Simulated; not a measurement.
# 96-atom supercell of wurtzite AlN with displaced atoms, biaxial strain +4.3 %

Aim: forces and frontier levels of a cell whose atoms are off their sites, by PBEsol, HSE06 and r²SCAN.

Method: density functional theory, PAW datasets, plane waves.

**1. Starting point**

96 atoms (48 Al, 48 N); a = 9.743 Å, b = 11.250 Å, c = 9.967 Å, α = 90.00°, β = 90.00°, γ = 90.00°. All atoms were shaken off their sites by about 0.08 Å along each axis.

Plan of the steps: (2) PBEsol single point at the Γ point alone, on 1 × data-centre GPU with 8 threads; (3) HSE06 single point at the Γ point alone, on 1 × data-centre GPU with 8 threads; (4) r²SCAN single point at the Γ point alone, on 1 × data-centre GPU with 8 threads.

**2. PBEsol single point**

File in.yaml:

```yaml
crystal:
  lattice:
    - [9.743130, 0.000000, 0.000000]
    - [0.000000, 11.250398, 0.000000]
    - [0.000000, 0.000000, 9.967057]
  atoms:
    - { symbol: Al, position: [0.158663, 0.069158, 0.243078] }
    - { symbol: Al, position: [0.158759, 0.077269, 0.750688] }
    - { symbol: Al, position: [0.999115, 0.338863, 0.241061] }
    - { symbol: Al, position: [0.001218, 0.338757, 0.745658] }
    - { symbol: Al, position: [0.504664, 0.082540, 0.247530] }
    - { symbol: Al, position: [0.511260, 0.086699, 0.743506] }
    - { symbol: Al, position: [0.327546, 0.333239, 0.247011] }
    - { symbol: Al, position: [0.333555, 0.346387, 0.736800] }
    - { symbol: Al, position: [0.166507, 0.586008, 0.256754] }
    - { symbol: Al, position: [0.177748, 0.592447, 0.750048] }
    - { symbol: Al, position: [0.007179, 0.839394, 0.251908] }
    - { symbol: Al, position: [0.997252, 0.829919, 0.750432] }
    - { symbol: Al, position: [0.831653, 0.085259, 0.260304] }
    - { symbol: Al, position: [0.844345, 0.073769, 0.756037] }
    - { symbol: Al, position: [0.680296, 0.332457, 0.245697] }
    - { symbol: Al, position: [0.652485, 0.334831, 0.745812] }
    - { symbol: Al, position: [0.499721, 0.591806, 0.248098] }
    - { symbol: Al, position: [0.521287, 0.596869, 0.764177] }
    - { symbol: Al, position: [0.335288, 0.833236, 0.248995] }
    - { symbol: Al, position: [0.346131, 0.836963, 0.738874] }
    - { symbol: Al, position: [0.836019, 0.572662, 0.234355] }
    - { symbol: Al, position: [0.816071, 0.582283, 0.752729] }
    - { symbol: Al, position: [0.666736, 0.839966, 0.245928] }
    - { symbol: Al, position: [0.661495, 0.828165, 0.750119] }
    - { symbol: Al, position: [0.998846, 0.163964, 0.497543] }
    - { symbol: Al, position: [0.995359, 0.155645, 0.999389] }
    - { symbol: Al, position: [0.329872, 0.171026, 0.502181] }
    - { symbol: Al, position: [0.341713, 0.164701, 0.990645] }
    - { symbol: Al, position: [0.181894, 0.411466, 0.497747] }
    - { symbol: Al, position: [0.171542, 0.409938, 0.992240] }
    - { symbol: Al, position: [0.990303, 0.674013, 0.509677] }
    - { symbol: Al, position: [0.999525, 0.673480, 0.984675] }
    - { symbol: Al, position: [0.656866, 0.169393, 0.491764] }
    - { symbol: Al, position: [0.675608, 0.172658, 0.998211] }
    - { symbol: Al, position: [0.503322, 0.418317, 0.491553] }
    - { symbol: Al, position: [0.504097, 0.429359, 0.016375] }
    - { symbol: Al, position: [0.331193, 0.665940, 0.497665] }
    - { symbol: Al, position: [0.328163, 0.667307, 0.996879] }
    - { symbol: Al, position: [0.170766, 0.909719, 0.506284] }
    - { symbol: Al, position: [0.163985, 0.915814, 0.981544] }
    - { symbol: Al, position: [0.849165, 0.431436, 0.491063] }
    - { symbol: Al, position: [0.840120, 0.420127, 0.984784] }
    - { symbol: Al, position: [0.669331, 0.666491, 0.504205] }
    - { symbol: Al, position: [0.663908, 0.649788, 0.999838] }
    - { symbol: Al, position: [0.502510, 0.913513, 0.503803] }
    - { symbol: Al, position: [0.495524, 0.911167, 0.998013] }
    - { symbol: Al, position: [0.836004, 0.921669, 0.481849] }
    - { symbol: Al, position: [0.834261, 0.918478, 0.994125] }
    - { symbol: N, position: [0.998602, 0.163039, 0.197909] }
    - { symbol: N, position: [0.005964, 0.172078, 0.685056] }
    - { symbol: N, position: [0.334540, 0.165431, 0.188138] }
    - { symbol: N, position: [0.332538, 0.167830, 0.686847] }
    - { symbol: N, position: [0.168733, 0.427714, 0.195365] }
    - { symbol: N, position: [0.158733, 0.415357, 0.708495] }
    - { symbol: N, position: [0.002062, 0.662830, 0.196185] }
    - { symbol: N, position: [0.003959, 0.663969, 0.702398] }
    - { symbol: N, position: [0.667124, 0.168927, 0.199352] }
    - { symbol: N, position: [0.648979, 0.185616, 0.687297] }
    - { symbol: N, position: [0.490646, 0.419826, 0.193946] }
    - { symbol: N, position: [0.496692, 0.415475, 0.704190] }
    - { symbol: N, position: [0.333885, 0.669437, 0.189049] }
    - { symbol: N, position: [0.333271, 0.663787, 0.687649] }
    - { symbol: N, position: [0.170940, 0.907758, 0.177399] }
    - { symbol: N, position: [0.176993, 0.920185, 0.698750] }
    - { symbol: N, position: [0.824698, 0.424339, 0.197597] }
    - { symbol: N, position: [0.850873, 0.413229, 0.679749] }
    - { symbol: N, position: [0.662462, 0.670155, 0.188886] }
    - { symbol: N, position: [0.677006, 0.660495, 0.681728] }
    - { symbol: N, position: [0.496221, 0.918282, 0.193575] }
    - { symbol: N, position: [0.498107, 0.920981, 0.693635] }
    - { symbol: N, position: [0.830673, 0.904128, 0.187005] }
    - { symbol: N, position: [0.833857, 0.916082, 0.689228] }
    - { symbol: N, position: [0.173077, 0.094737, 0.443725] }
    - { symbol: N, position: [0.152295, 0.080718, 0.942592] }
    - { symbol: N, position: [0.989508, 0.327571, 0.428460] }
    - { symbol: N, position: [0.006697, 0.327223, 0.932212] }
    - { symbol: N, position: [0.505848, 0.078625, 0.440314] }
    - { symbol: N, position: [0.492524, 0.086722, 0.929941] }
    - { symbol: N, position: [0.332385, 0.330130, 0.431089] }
    - { symbol: N, position: [0.322527, 0.327379, 0.938867] }
    - { symbol: N, position: [0.167748, 0.584129, 0.431697] }
    - { symbol: N, position: [0.160885, 0.575333, 0.949891] }
    - { symbol: N, position: [0.989411, 0.836890, 0.440081] }
    - { symbol: N, position: [0.000614, 0.833076, 0.939336] }
    - { symbol: N, position: [0.832926, 0.094424, 0.460779] }
    - { symbol: N, position: [0.835125, 0.088772, 0.943598] }
    - { symbol: N, position: [0.663754, 0.330948, 0.447287] }
    - { symbol: N, position: [0.650203, 0.339614, 0.952749] }
    - { symbol: N, position: [0.488905, 0.568455, 0.431552] }
    - { symbol: N, position: [0.499848, 0.569730, 0.936278] }
    - { symbol: N, position: [0.317671, 0.832560, 0.446295] }
    - { symbol: N, position: [0.319302, 0.832146, 0.943813] }
    - { symbol: N, position: [0.841974, 0.577163, 0.433912] }
    - { symbol: N, position: [0.840224, 0.594422, 0.943861] }
    - { symbol: N, position: [0.661042, 0.832929, 0.426381] }
    - { symbol: N, position: [0.659511, 0.838645, 0.937924] }
kpoints:
  mp_grid: { grid: [1, 1, 1] }
hamiltonian:
  xc: pbesol
scf:
  occupations: { method: fermi_dirac, width: 0.01 }
output:
  forces: true
  eigenvalues: true
  stress: true
  populations: true
  eigenstates: { kpoints: [[0, 0, 0]], e_range: [-6.0, 6.0], localisation: true }
```

Only the run's report was kept, not its log:

```
                   item             value
            plane waves             21345
               k points                 1
                  bands               288
              electrons               384
         SCF iterations                 8
       free energy (eV)       -43464.2069
E at zero smearing (eV)       -43464.2069
      Fermi energy (eV)             8.008
   largest force (eV/Å)  5.672 on atom 18
         pressure (GPa)            -10.88
```

Run time: 3 s. Hardware: 1 × data-centre GPU with 8 threads, shared host; peak host memory 2.1 GiB.

At the Γ point alone the filled levels end at 6.890 eV and the empty ones begin at 9.126 eV, a spacing of 2.24 eV.

The states next to the gap (eigenstates.tsv), from the top filled level:

```csv
level (eV),spin,filling,atoms sharing it,main element,its share,largest atom
-0.59,both,2.00,19.2,N,0.84,N80 (0.15)
-0.52,both,2.00,13.8,N,0.85,N55 (0.20)
-0.40,both,2.00,9.2,N,0.86,N52 (0.26)
-0.37,both,2.00,14.6,N,0.86,N80 (0.15)
0.00,both,2.00,14.3,N,0.87,N80 (0.21)
2.24,both,0.00,64.1,N,0.54,–
```

Root-mean-square force by element: Al 2.75, N 2.68 eV/Å; the largest is 5.67 eV/Å.

**3. HSE06 single point**

Changes to in.yaml since step 2:

```diff
@@ -105,3 +105,3 @@
 hamiltonian:
-  xc: pbesol
+  xc: hse06
 scf:
@@ -111,3 +111,2 @@
   eigenvalues: true
-  stress: true
   populations: true
```

Only the run's report was kept, not its log:

```csv
item,value
plane waves,21345
k points,1
bands,288
electrons,384
SCF iterations,15
outer exchange loops,2
free energy (eV),-44362.5439
E at zero smearing (eV),-44362.5439
Fermi energy (eV),7.919
largest force (eV/Å),5.988 on atom 18
```

It took 19 s on 1 × data-centre GPU with 8 threads, shared host; peak host memory 3.8 GiB.

Top filled level 6.169 eV, lowest empty level 9.669 eV: 3.50 eV apart at the Γ point alone.

Frontier states and how far they spread:

| level (eV) | spin | filling | atoms sharing it | main element | its share | largest atom |
| --- | --- | --- | --- | --- | --- | --- |
| -0.56 | both | 2.00 | 14.0 | N | 0.85 | N55 (0.20) |
| -0.44 | both | 2.00 | 9.3 | N | 0.86 | N52 (0.25) |
| -0.41 | both | 2.00 | 14.3 | N | 0.86 | N80 (0.16) |
| 0.00 | both | 2.00 | 13.4 | N | 0.87 | N80 (0.22) |
| 3.50 | both | 0.00 | 59.9 | N | 0.53 | – |

Root-mean-square force by element: Al 2.88, N 2.84 eV/Å; the largest is 5.99 eV/Å.

Against PBEsol, the force components have a slope of 1.052 and differ by 0.101 eV/Å rms.

**4. r²SCAN on the same atoms**

Changes to in.yaml since step 3:

```diff
@@ -105,3 +105,3 @@
 hamiltonian:
-  xc: hse06
+  xc: r2scan
 scf:
```

From the report of the run (the log itself wasn't saved):

| item | value |
| --- | --- |
| plane waves | 27755 |
| k points | 1 |
| bands | 288 |
| electrons | 384 |
| SCF iterations | 8 |
| free energy (eV) | -44543.9669 |
| E at zero smearing (eV) | -44543.9669 |
| Fermi energy (eV) | 8.205 |
| largest force (eV/Å) | 5.969 on atom 18 |

Run time: 4.6 s. Hardware: 1 × data-centre GPU with 8 threads, shared host; peak host memory 3.3 GiB.

At the Γ point alone the filled levels end at 6.805 eV and the empty ones begin at 9.606 eV, a spacing of 2.80 eV.

The states next to the gap (eigenstates.tsv), from the top filled level:

| level (eV) | spin | filling | atoms sharing it | main element | its share | largest atom |
| --- | --- | --- | --- | --- | --- | --- |
| -0.53 | both | 2.00 | 13.3 | N | 0.85 | N55 (0.21) |
| -0.43 | both | 2.00 | 9.4 | N | 0.86 | N52 (0.26) |
| -0.39 | both | 2.00 | 14.0 | N | 0.86 | N80 (0.17) |
| 0.00 | both | 2.00 | 13.0 | N | 0.87 | N80 (0.22) |
| 2.80 | both | 0.00 | 60.1 | N | 0.53 | – |

Forces on the displaced atoms, rms: Al 2.87, N 2.82 eV/Å; the largest is 5.97 eV/Å.

Against PBEsol, the force components have a slope of 1.047 and differ by 0.092 eV/Å rms.

**5. Results**

```
 level         time  top filled to lowest empty (eV)  pressure (GPa)  force change (eV/Å rms)
PBEsol    3 s (GPU)                             2.24          -10.88                        0
 HSE06   19 s (GPU)                             3.50               -                    0.101
r²SCAN  4.6 s (GPU)                             2.80               -                    0.092
```

At the same k points, PBEsol gives a spacing 1.26 eV smaller and r²SCAN gives a spacing 0.70 eV smaller than the 3.50 eV of HSE06. The HSE06 single point took about 6.4 times as long as the PBEsol one on the same kind of device. HSE06 forces are 5 % stiffer than those of PBEsol by the slope, and differ by 0.10 eV/Å rms. With one k point the spacing samples only the states that fold onto it, so it can exceed the gap over the zone.
